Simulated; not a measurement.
# Hydrogen-ended nanocrystal of SiC, Si13C16H36

Wanted: relaxed bonds and frontier levels (PBEsol, HSE06 and PBE0).

Method: density functional theory, PAW datasets, plane waves.

### 1 The starting cell

65 atoms (13 Si, 16 C, 36 H); a = 18.800 Å, b = 18.800 Å, c = 18.800 Å, α = 90.00°, β = 90.00°, γ = 90.00°. All atoms were shaken off their sites by about 0.02 Å along each axis.

Steps to follow: (2) PBEsol relaxation at the Γ point alone, on 1 × data-centre GPU with 2 threads; (3) HSE06 single point at the Γ point alone, on 1 × data-centre GPU with 2 threads; (4) PBE0 single point at the Γ point alone, on 1 × data-centre GPU with 2 threads.

### 2 Relaxation of the positions (PBEsol)

File in.yaml:

```yaml
crystal:
  lattice:
    - [18.800000, 0.000000, 0.000000]
    - [0.000000, 18.800000, 0.000000]
    - [0.000000, 0.000000, 18.800000]
  atoms:
    - { symbol: Si, position: [0.499028, 0.498934, 0.499125] }
    - { symbol: Si, position: [0.383388, 0.385818, 0.499327] }
    - { symbol: Si, position: [0.383751, 0.614395, 0.499435] }
    - { symbol: Si, position: [0.617200, 0.383949, 0.499139] }
    - { symbol: Si, position: [0.616094, 0.617047, 0.499294] }
    - { symbol: Si, position: [0.383722, 0.499489, 0.383228] }
    - { symbol: Si, position: [0.384656, 0.500331, 0.615103] }
    - { symbol: Si, position: [0.614236, 0.500803, 0.386090] }
    - { symbol: Si, position: [0.617561, 0.499572, 0.615532] }
    - { symbol: Si, position: [0.497200, 0.383355, 0.384741] }
    - { symbol: Si, position: [0.499629, 0.383689, 0.615682] }
    - { symbol: Si, position: [0.499200, 0.614727, 0.382805] }
    - { symbol: Si, position: [0.500231, 0.614963, 0.615277] }
    - { symbol: C, position: [0.327832, 0.558737, 0.559382] }
    - { symbol: C, position: [0.558807, 0.327225, 0.560045] }
    - { symbol: C, position: [0.557678, 0.557665, 0.326153] }
    - { symbol: C, position: [0.555771, 0.558195, 0.556378] }
    - { symbol: C, position: [0.443208, 0.441616, 0.327584] }
    - { symbol: C, position: [0.441627, 0.442191, 0.561001] }
    - { symbol: C, position: [0.443069, 0.673240, 0.557069] }
    - { symbol: C, position: [0.674642, 0.441325, 0.556784] }
    - { symbol: C, position: [0.441566, 0.326119, 0.441074] }
    - { symbol: C, position: [0.441192, 0.557463, 0.441306] }
    - { symbol: C, position: [0.444642, 0.558572, 0.672620] }
    - { symbol: C, position: [0.673426, 0.559163, 0.442840] }
    - { symbol: C, position: [0.326888, 0.440705, 0.442027] }
    - { symbol: C, position: [0.558986, 0.442007, 0.443333] }
    - { symbol: C, position: [0.557024, 0.441462, 0.674211] }
    - { symbol: C, position: [0.559162, 0.674282, 0.441522] }
    - { symbol: H, position: [0.291230, 0.524047, 0.522093] }
    - { symbol: H, position: [0.291597, 0.593425, 0.593626] }
    - { symbol: H, position: [0.522782, 0.290935, 0.522956] }
    - { symbol: H, position: [0.593438, 0.291687, 0.595230] }
    - { symbol: H, position: [0.522449, 0.523785, 0.293156] }
    - { symbol: H, position: [0.593138, 0.591448, 0.292131] }
    - { symbol: H, position: [0.337662, 0.337148, 0.547196] }
    - { symbol: H, position: [0.336111, 0.661270, 0.453938] }
    - { symbol: H, position: [0.661554, 0.338790, 0.456184] }
    - { symbol: H, position: [0.661779, 0.659952, 0.547231] }
    - { symbol: H, position: [0.406073, 0.405161, 0.289881] }
    - { symbol: H, position: [0.478327, 0.477065, 0.289481] }
    - { symbol: H, position: [0.408276, 0.711206, 0.591038] }
    - { symbol: H, position: [0.476337, 0.709640, 0.523640] }
    - { symbol: H, position: [0.712230, 0.406950, 0.593738] }
    - { symbol: H, position: [0.708346, 0.477838, 0.522177] }
    - { symbol: H, position: [0.336998, 0.546627, 0.337435] }
    - { symbol: H, position: [0.337769, 0.454078, 0.662243] }
    - { symbol: H, position: [0.661291, 0.453438, 0.338698] }
    - { symbol: H, position: [0.663800, 0.546440, 0.662307] }
    - { symbol: H, position: [0.409554, 0.290955, 0.405458] }
    - { symbol: H, position: [0.477313, 0.291124, 0.477297] }
    - { symbol: H, position: [0.407787, 0.591990, 0.711283] }
    - { symbol: H, position: [0.477324, 0.522656, 0.709661] }
    - { symbol: H, position: [0.707720, 0.522142, 0.476271] }
    - { symbol: H, position: [0.709121, 0.591882, 0.406907] }
    - { symbol: H, position: [0.546399, 0.336221, 0.337497] }
    - { symbol: H, position: [0.453619, 0.338808, 0.662262] }
    - { symbol: H, position: [0.454358, 0.663176, 0.337733] }
    - { symbol: H, position: [0.546673, 0.660663, 0.661579] }
    - { symbol: H, position: [0.289834, 0.410686, 0.404316] }
    - { symbol: H, position: [0.290974, 0.477783, 0.476020] }
    - { symbol: H, position: [0.522735, 0.477191, 0.708520] }
    - { symbol: H, position: [0.593214, 0.404899, 0.709010] }
    - { symbol: H, position: [0.520745, 0.709113, 0.476757] }
    - { symbol: H, position: [0.594563, 0.709213, 0.406417] }
kpoints:
  mp_grid: { grid: [1, 1, 1] }
hamiltonian:
  xc: pbesol
scf:
  occupations: { method: fermi_dirac, width: 0.01 }
relax:
  f_tol: 0.03
  max_steps: 80
  escape_saddle: false
  adjacent_minimum: "off"
output:
  forces: true
  eigenvalues: true
  populations: true
```

The runs that follow: Single point with HSE06; PBE0 single point.

Before running it: what results should come out? Wanted: for each run, top filled to lowest empty.

**Answer**, as computed:

```
             level           time  top filled to lowest empty (eV)
PBEsol, relaxation     31 s (GPU)                             4.75
             HSE06     99 s (GPU)                             6.00
              PBE0  1.8 min (GPU)                             6.75
```

```
     quantity                                value
   relaxation     5 recorded steps, 3.68 eV gained
largest shift                         0.37 Å (H64)
   mean bonds  C–H 1.102, C–Si 1.887, H–Si 1.506 Å
```

The relaxation lowers the energy by 3.68 eV; the largest shift is 0.37 Å (H64). At the same k points, PBEsol gives a spacing 1.25 eV smaller than the 6.00 eV of HSE06.
